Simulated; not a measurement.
I need a short molecular-dynamics run of CH₅BGeO, SMILES B1[CH2][GeH2][O]1. Use the Python package of the program (0.2.0). Settings: PBE0, def2-SVP basis, multiplicity 1.

```csv
atom,x (Å),y (Å),z (Å)
B,-0.3585,-0.1550,1.3868
C,0.6546,-0.4651,0.2155
Ge,-0.2490,0.5674,-1.0833
O,-1.0072,0.8837,0.4507
H,-0.8644,-0.8578,2.1544
H,0.6555,-1.5261,-0.0404
H,1.6947,-0.0626,0.4529
H,-1.0351,-0.2506,-2.0622
H,0.5979,1.8199,-1.4915
```

The script, `ch5bgeo.py`:
```python
"""Molecular dynamics of one CH5BGeO molecule."""

import dft as az
from ase import Atoms
import numpy as np

BASIS = "def2-SVP"
FUNCTIONAL = "PBE0"
N_STEPS = 40
TEMPERATURE_K = 300


def main() -> None:
    atoms = Atoms(["B", "C", "Ge", "O", "H", "H", "H", "H", "H"], positions=[
        (-0.3585, -0.155, 1.3868),
        (0.6546, -0.4651, 0.2155),
        (-0.249, 0.5674, -1.0833),
        (-1.0072, 0.8837, 0.4507),
        (-0.8644, -0.8578, 2.1544),
        (0.6555, -1.5261, -0.0404),
        (1.6947, -0.0626, 0.4529),
        (-1.0351, -0.2506, -2.0622),
        (0.5979, 1.8199, -1.4915),
    ])
    mol = az.Crystal.molecule_from_ase(atoms)

    calculation = (
        mol.calculation()
        .basis(gaussian=BASIS)
        .functional(FUNCTIONAL)
        .md("nve", timestep=0.5, steps=N_STEPS, temperature=TEMPERATURE_K, initial_velocities="maxwell_boltzmann", seed=76)
    )
    frames = []
    calculation.session().plan().execute(on_event=lambda e: frames.append(e["data"]) if e["event"] == "md_step" else None)
    print("t (fs)   E_pot (eV)      E_kin (eV)   T (K)   d(0-1) (A)")
    for f in frames[::1]:
        xyz = np.array(f["positions_ang"])
        print(f"{f['time_fs']:6.2f} {f['lagrangian_ev']:14.5f} {f['e_kin_ev']:10.5f} {f['temperature_k']:8.1f} {np.linalg.norm(xyz[0] - xyz[1]):9.4f}")
    kept = np.array([f["conserved_ev"] for f in frames])
    print(f"conserved energy moves by at most {1000 * np.ptp(kept):.3f} meV")


if __name__ == "__main__":
    main()
```

```console
$ python ch5bgeo.py
t (fs)   E_pot (eV)      E_kin (eV)   T (K)   d(0-1) (A)
  0.00   -60337.34373    0.27145    300.0    1.5794
  0.50   -60337.34787    0.27592    304.9    1.5779
  1.00   -60337.38562    0.31384    346.9    1.5759
  1.50   -60337.45959    0.38772    428.5    1.5735
  2.00   -60337.56839    0.49614    548.3    1.5708
  2.50   -60337.70607    0.63319    699.8    1.5679
  3.00   -60337.86266    0.78901    872.0    1.5650
  3.50   -60338.02603    0.95166   1051.8    1.5621
  4.00   -60338.18470    1.10980   1226.5    1.5594
  4.50   -60338.33045    1.25532   1387.4    1.5572
  5.00   -60338.45985    1.38478   1530.5    1.5555
  5.50   -60338.57406    1.49922   1656.9    1.5544
  6.00   -60338.67689    1.60227   1770.8    1.5540
  6.50   -60338.77201    1.69742   1876.0    1.5545
  7.00   -60338.86029    1.78549   1973.3    1.5558
  7.50   -60338.93887    1.86370   2059.7    1.5580
  8.00   -60339.00217    1.92661   2129.3    1.5610
  8.50   -60339.04411    1.96827   2175.3    1.5648
  9.00   -60339.06022    1.98428   2193.0    1.5693
  9.50   -60339.04880    1.97297   2180.5    1.5744
 10.00   -60339.01116    1.93559   2139.2    1.5800
 10.50   -60338.95124    1.87608   2073.4    1.5859
 11.00   -60338.87511    1.80043   1989.8    1.5920
 11.50   -60338.79011    1.71593   1896.4    1.5980
 12.00   -60338.70378    1.63001   1801.5    1.6039
 12.50   -60338.62222    1.54866   1711.6    1.6095
 13.00   -60338.54857    1.47499   1630.1    1.6146
 13.50   -60338.48222    1.40840   1556.6    1.6194
 14.00   -60338.41934    1.34519   1486.7    1.6238
 14.50   -60338.35464    1.28021   1414.9    1.6277
 15.00   -60338.28375    1.20923   1336.4    1.6314
 15.50   -60338.20528    1.13093   1249.9    1.6347
 16.00   -60338.12171    1.04774   1158.0    1.6379
 16.50   -60338.03870    0.96518   1066.7    1.6409
 17.00   -60337.96291    0.88973    983.3    1.6439
 17.50   -60337.89940    0.82634    913.3    1.6469
 18.00   -60337.84992    0.77677    858.5    1.6501
 18.50   -60337.81294    0.73959    817.4    1.6533
 19.00   -60337.78503    0.71146    786.3    1.6568
 19.50   -60337.76266    0.68895    761.4    1.6606
 20.00   -60337.74350    0.66975    740.2    1.6645
conserved energy moves by at most 4.147 meV
```

Notes:
- Total energies depend on the basis set; only differences at equal settings carry meaning.
- The trajectory is only some femtoseconds long, so its temperature is not equilibrated; where the script doesn't relax first, it starts from a rough generated geometry.
- The temperature counts the internal degrees of freedom alone.
- Finished in 2.7 min on 1 thread of Intel(R) Xeon(R) 6975P-C (Granite Rapids) (shared host), peak memory 0.3 GiB.

(Lines on the test bed's own set-up are left out of the output.)
